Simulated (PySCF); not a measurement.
**CaO (Calcium monoxide): CCSD(T)/def2-TZVPP**

Aim: the vertical singlet–triplet gap of CaO (Calcium monoxide) at CCSD(T)/def2-TZVPP, from 2 runs. Input form: a Python script.

The calculation is run with PySCF 2.14.0.

5 further runs of the same task are left out: 5 set aside as unsound or not needed. Runs told in other sessions of the task aren't counted.

## Step 1: The system as given

CaO has 2 atoms, charge 0, and is taken as a singlet. SMILES: `[O]=[Ca]`. The shape comes from GFN2-xTB, which is rough for such elements, and wasn't checked as a minimum.

Bond lengths: O1–Ca2 1.846 Å.

## Step 2: A single-point energy at CCSD(T)/def2-TZVPP

input.py

```python
# Calcium monoxide
from pyscf import gto, cc

molecule = gto.Mole()
molecule.atom = '''
O        0.000000       0.000000       0.000000
Ca       0.000000       0.000000       1.845680
'''
molecule.basis = 'def2-tzvpp'
molecule.verbose = 3
molecule.max_memory = 1860
molecule.build()

mf = molecule.RHF()
mf.conv_tol = 1e-10
mf.kernel()
if not mf.converged:
    mf = mf.newton().run(mf.mo_coeff, mf.mo_occ)

mycc = cc.CCSD(mf, frozen=6)
mycc.kernel()
e_t = mycc.ccsd_t()
energy = mycc.e_tot + e_t
print('Final energy', energy)
```

Started as:

```sh
$ OMP_NUM_THREADS=1 python input.py
```

The program printed:

```text
converged SCF energy = -751.569247042333
E(CCSD) = -752.0445023125039  E_corr = -0.4752552701713094
CCSD(T) correction = -0.0231888391022294
Final energy -752.0676911516061
```

It took 9.3 s on 1 thread of Arm Neoverse V1, shared host; peak memory 0.21 GiB.

## Step 3: The triplet

run.py

```python
from pyscf import gto, cc

mol = gto.Mole()
mol.atom = '''
O      0.000000     0.000000     0.000000
Ca     0.000000     0.000000     3.487830
'''
mol.charge = 0
mol.unit = 'bohr'
mol.basis = 'def2-tzvpp'
mol.spin = 2
mol.verbose = 4
mol.max_memory = 1860
mol.build()

calc0 = mol.UHF()
calc0.conv_tol = 1e-10
calc0.kernel()
if not calc0.converged:
    calc0 = calc0.newton().run(calc0.mo_coeff, calc0.mo_occ)

mycc = cc.CCSD(calc0, frozen=6)
mycc.kernel()
e_t = mycc.ccsd_t()
etot = mycc.e_tot + e_t
print(f'total energy: {etot:.8f} hartree')
```

Started as:

```sh
$ OMP_NUM_THREADS=1 python run.py
```

The program printed:

```text
PySCF version 2.14.0

[INPUT] num. atoms = 2
[INPUT] num. electrons = 28
[INPUT] charge = 0
[INPUT] spin (= nelec alpha-beta = 2S) = 2
[INPUT] symmetry False subgroup None
[INPUT] Mole.unit = bohr
[INPUT] Symbol           X                Y                Z      unit          X                Y                Z       unit  Magmom
[INPUT]  1 O      0.000000000000   0.000000000000   0.000000000000 AA    0.000000000000   0.000000000000   0.000000000000 Bohr   0.0
[INPUT]  2 Ca     0.000000000000   0.000000000000   1.845680151563 AA    0.000000000000   0.000000000000   3.487830000000 Bohr   0.0

nuclear repulsion = 45.8737954544803
number of shells = 25
number of NR pGTOs = 119
number of NR cGTOs = 67
basis = def2-tzvpp
ecp = {}

[... 20 lines left out ...]
WARN: HOMO -0.154868189200734 >= LUMO -0.46619836408765
[... 58 lines left out ...]
converged SCF energy = -751.61419783219  <S^2> = 2.0095752  2S+1 = 3.0063767
[... 12 lines left out ...]
Init t2, MP2 energy = -0.384865867949637
[... 16 lines left out ...]
UCCSD converged
[... 2 lines left out ...]
total energy: -752.03502225 hartree
```

It took 32 s on 1 thread of Arm Neoverse V1, shared host; peak memory 0.69 GiB.

## Step 4: Summary of results

Level: CCSD(T)/def2-TZVPP, 6 core orbitals frozen.

| quantity | value |
| --- | --- |
| singlet: total energy | -752.06769 Eh |
| singlet: dipole moment (Hartree–Fock density) | 11.44 D |
| singlet: HOMO energy (Hartree–Fock orbitals) | -7.52 eV |
| singlet: LUMO energy (Hartree–Fock orbitals) | -0.63 eV |
| singlet: HOMO–LUMO gap (Hartree–Fock orbitals) | 6.89 eV |
| singlet: correlation energy (6 core orbitals frozen) | -498.4 mEh |
| singlet: (T) correction | -23.19 mEh |
| singlet: T1 diagnostic | 0.057 |
| triplet: total energy | -752.03502 Eh |
| triplet: dipole moment (Hartree–Fock density) | 1.63 D |
| triplet: HOMO energy (Hartree–Fock orbitals) (highest over α and β) | -5.53 eV |
| triplet: LUMO energy (Hartree–Fock orbitals) (lowest over α and β) | 0.26 eV |
| triplet: correlation energy (6 core orbitals frozen) | -420.8 mEh |
| triplet: (T) correction | -10.68 mEh |
| triplet: ⟨S²⟩ of the reference determinant | 2.010 |
| triplet: T1 diagnostic | 0.017 |
| vertical energy of the triplet above the singlet | 0.889 eV |

**Reading.** At this shape the triplet lies 0.89 eV (20.5 kcal/mol) above the singlet. The T1 diagnostic (singlet) of 0.057 is above the customary mark for such species, so a single reference may not serve. The triples (singlet) make up 4.7 % of the correlation energy. The triples (triplet) make up 2.5 % of the correlation energy.
